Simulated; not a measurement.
# LuTlAu4: a trial structure relaxed

The task: take a trial cell of LuTlAu4 to zero force and stress.

Method: DFT PBE, scalar-relativistic, plane waves, PAW.

### 1 The structure to begin with

It takes space group F-43m (No. 216, cubic). Conventional cell: a = 8.243 Å, b = 8.243 Å, c = 8.243 Å, α = 90.00°, β = 90.00°, γ = 90.00°. Lu (site symmetry -43m) has 12 Au at 3.51 Å and 4 Tl at 3.57 Å in its first shell of neighbours. Tl (site symmetry -43m) is surrounded by 12 Au at 3.37 Å and 4 Lu at 3.57 Å. Au (site symmetry 3m) is surrounded by 3 Au at 2.27 Å.

Coordinates:

```
CELL_PARAMETERS angstrom
0.00000 4.12147 4.12147
4.12147 0.00000 4.12147
4.12147 4.12147 0.00000
ATOMIC_POSITIONS crystal
Lu 0.75000 0.75000 0.75000
Tl 0.00000 0.00000 0.00000
Au 0.34749 0.34749 0.34749
Au 0.34749 0.34749 0.95752
Au 0.34749 0.95752 0.34749
Au 0.95752 0.34749 0.34749
```

The cell is invented: random cell by space group and Wyckoff sites (F-43m, No. 216). The dimensions are guesses.

### 2 A first look at the guess

input.yaml

```yaml
crystal:
  lattice:
    - [0.0, 4.1214667, 4.1214667]
    - [4.1214667, 0.0, 4.1214667]
    - [4.1214667, 4.1214667, 0.0]
  atoms:
    - { symbol: Lu, position: [0.75, 0.75, 0.75] }
    - { symbol: Tl, position: [0.0, 0.0, 0.0] }
    - { symbol: Au, position: [0.34749383, 0.34749383, 0.34749383] }
    - { symbol: Au, position: [0.34749383, 0.34749383, 0.95751852] }
    - { symbol: Au, position: [0.34749383, 0.95751852, 0.34749383] }
    - { symbol: Au, position: [0.95751852, 0.34749383, 0.34749383] }
basis:
  ecutwfc: 420
kpoints:
  mp_grid: { grid: [4, 4, 4] }
hamiltonian:
  xc: pbe
scf:
  occupations: { method: gaussian, width: 0.1 }
  lower_state_search: "off"
output:
  forces: true
  stress: true
  eigenvalues: true
```

Launch:

```
$ dft run input.yaml --threads 1 --pin off --max-ram 2560MiB --backend cpu --events-out ev --progress --plain --runs-dir out
```

What it wrote (excerpt; [...] marks lines left out):

```text
Warning: RAYON_NUM_THREADS=1 ignored (pool sized by the plan → 1); use --threads N
[...]
Pseudopotentials: kind: paw
Pseudopotential: Lu, paw, valence charge 25, recommended cutoff 420 eV (normal), Lu.paw
Pseudopotential: Tl, paw, valence charge 13, recommended cutoff 420 eV (normal), Tl.paw
Pseudopotential: Au, paw, valence charge 19, recommended cutoff 420 eV (normal), Au.paw
Functional definition: PBE
[...]
Crystal: 6 atoms, lattice volume = 140.018 Å³
Basis set: ecut = 420 eV, 2733 PW (Γ), exchange–correlation on 80×80×80 points (8 copies of the dense FFT grid, shifted against one another)
Bands: 69, of which v1, the nominal top of the filled ones, is band 57 counted from 1 (56 counted from 0)
[...]
SCF converged after 8 iterations
Free energy (F): -78765.867713 eV
[...]
E sigma→0 (E₀):  -78765.864894 eV
Entropy (-TS):   -0.005637 eV (-0.940 meV/atom)
Fermi energy:    15.099324 eV
[...]
--- Forces (eV/Å), atoms counted from 1 ---
  atom   1  Lu    -0.00000000    -0.00000000    -0.00000000
  atom   2  Tl    -0.00000000     0.00000000    -0.00000000
  atom   3  Au    11.21344821    11.21344821    11.21344821
  atom   4  Au   -11.21344821   -11.21344821    11.21344821
  atom   5  Au   -11.21344821    11.21344821   -11.21344821
  atom   6  Au    11.21344821   -11.21344821   -11.21344821
[...]
--- Stress (GPa, compression-positive) ---
       32.633780       0.000000      -0.000000
        0.000000      32.633780       0.000000
        0.000000       0.000000      32.633780
  P = ⅓ Tr σ = 32.6338 GPa (326.338 kbar)
--- Band table (eV; the first three rows and the last of 8) ---
[...]
```

It took 13 s on 1 thread of Arm Neoverse N1, shared host; peak memory 0.4 GiB.

Read-out: pressure 32.6 GPa, largest force 19.42 eV/Å, gap on this mesh none (metal). A guess like this is first relaxed loosely on the coarse mesh.

(Continued in part 2 of 3.)
